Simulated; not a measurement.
**C2H5FOSi: vertical spin-state energies, by script**

Which spin state of C2H5FOSi lies lowest at this geometry? The task is vertical spin-state energies, for C2H5FOSi. SMILES: O=CC(F)[SiH3].

All numbers are computed with the Python package of the program. Level of theory: CAM-B3LYP/6-31G*.

### Step 1. Starting point

Bond lengths: O1–C2 1.165 Å, C2–C3 1.492 Å, C3–F4 1.376 Å, C3–Si5 1.845 Å, C2–H6 1.102 Å, C3–H7 1.151 Å, Si5–H8 1.444 Å, Si5–H9 1.473 Å, Si5–H10 1.469 Å. Angles (14 of 15 angles, heavy atoms first): O1–C2–C3 123.6°, C2–C3–F4 111.5°, C2–C3–Si5 118.1°, F4–C3–Si5 109.4°, O1–C2–H6 120.2°, C3–C2–H6 115.9°, C2–C3–H7 106.2°, F4–C3–H7 100.0°, Si5–C3–H7 110.0°, C3–Si5–H8 110.9°, C3–Si5–H9 109.6°, C3–Si5–H10 110.1°, H8–Si5–H9 109.8°, H8–Si5–H10 108.1°.

No structure file is read: the coordinates are typed or built in the script.

### Step 2. The script

Contents of spin_c2h5fosi.py:

```python
import dft as az

GEOMETRY = '''
O    -1.09600    1.71810    0.65210
C    -0.53880    0.85250    1.19790
C     0.37870   -0.10190    0.51000
F     0.52270   -1.26800    1.22570
Si    0.04660   -0.50530   -1.25950
H    -0.59130    0.76430    2.29480
H     1.43870    0.33300    0.62190
H    -1.27320   -1.06970   -1.42010
H     0.17110    0.71490   -2.07550
H     1.02460   -1.48890   -1.74430
'''

molecule = az.Crystal.molecule()
for line in GEOMETRY.strip().splitlines():
    symbol, *xyz = line.split()
    molecule = molecule.atom(symbol, [float(v) for v in xyz])

calculation = (
    molecule.calculation()
    .basis(gaussian='6-31G*')
    .functional('cam_b3lyp')
    .accuracy('high')
)
found = {}
for unpaired in [0, 2]:
    summary = calculation.spin('collinear', total=unpaired).run().report
    s = unpaired / 2
    found[unpaired] = summary['free_energy_ev']
    print(f'2S+1 = {unpaired + 1}: E = {found[unpaired]:.5f} eV, <S^2> = {abs(summary["mean_field"]["state"]["spin_squared"]):.3f} (pure state {s * (s + 1):.2f})')
lowest = min(found, key=found.get)
for unpaired, e in found.items():
    print(f'multiplicity {unpaired + 1}: {96.485332 * (e - found[lowest]):.1f} kJ/mol above the lowest')
```

### Step 3. The calls as engine input

The package turns the script's settings into the engine's input (first run):

```yaml
crystal:
  periodic: [false, false, false]
  atoms:
    - { symbol: O, position_ang: [-1.096, 1.7181, 0.6521] }
    - { symbol: C, position_ang: [-0.5388, 0.8525, 1.1979] }
    - { symbol: C, position_ang: [0.3787, -0.1019, 0.51] }
    - { symbol: F, position_ang: [0.5227, -1.268, 1.2257] }
    - { symbol: Si, position_ang: [0.0466, -0.5053, -1.2595] }
    - { symbol: H, position_ang: [-0.5913, 0.7643, 2.2948] }
    - { symbol: H, position_ang: [1.4387, 0.333, 0.6219] }
    - { symbol: H, position_ang: [-1.2732, -1.0697, -1.4201] }
    - { symbol: H, position_ang: [0.1711, 0.7149, -2.0755] }
    - { symbol: H, position_ang: [1.0246, -1.4889, -1.7443] }
accuracy: high
basis:
  gaussian:
    orbitals: "6-31G*"
hamiltonian:
  xc: cam_b3lyp
magnetization:
  spin_polarized: true
  initial_magnetization: 0.0
```

### Step 4. Launch

Launch:

```
$ python spin_c2h5fosi.py
```

Output:

```text
2S+1 = 1: E = -14792.61492 eV, <S^2> = 0.000 (pure state 0.00)
2S+1 = 3: E = -14788.67904 eV, <S^2> = 2.006 (pure state 2.00)
multiplicity 1: 0.0 kJ/mol above the lowest
multiplicity 3: 379.8 kJ/mol above the lowest
```

Run time: 38 s. Hardware: 1 thread of Arm Neoverse V1, shared host; peak memory 0.58 GiB.

### Step 5. What changed from run to run

The engine's inputs for the other runs:

Run 2, against run 1:

```diff
@@ -22 +22 @@
-  initial_magnetization: 0.0
+  initial_magnetization: 2.0
```

### Step 6. The runs side by side

The 2 runs, in the order started:

| run | 2S+1 | energy from run 1 (eV) | <S²> | SCF cycles | CPU time (s) |
| --- | --- | --- | --- | --- | --- |
| 1 | 1 | 0.0000 | 0.00 | 24 | 17 |
| 2 | 3 | 3.9359 | 2.01 | 35 | 20 |

### Step 7. Summary of results

| quantity | value |
| --- | --- |
| runs compared | 2 |
| lowest | run 1 (2S+1 = 1) |
| next above it by | 3.936 eV |

In words: In order: multiplicity 1 (+0.00 eV) and multiplicity 3 (+3.94 eV), all at the one geometry. The geometry is a force-field or estimated start, not a minimum of this method, and the basis set is short of its limit. All parts are taken at fixed geometry, without zero-point energy.
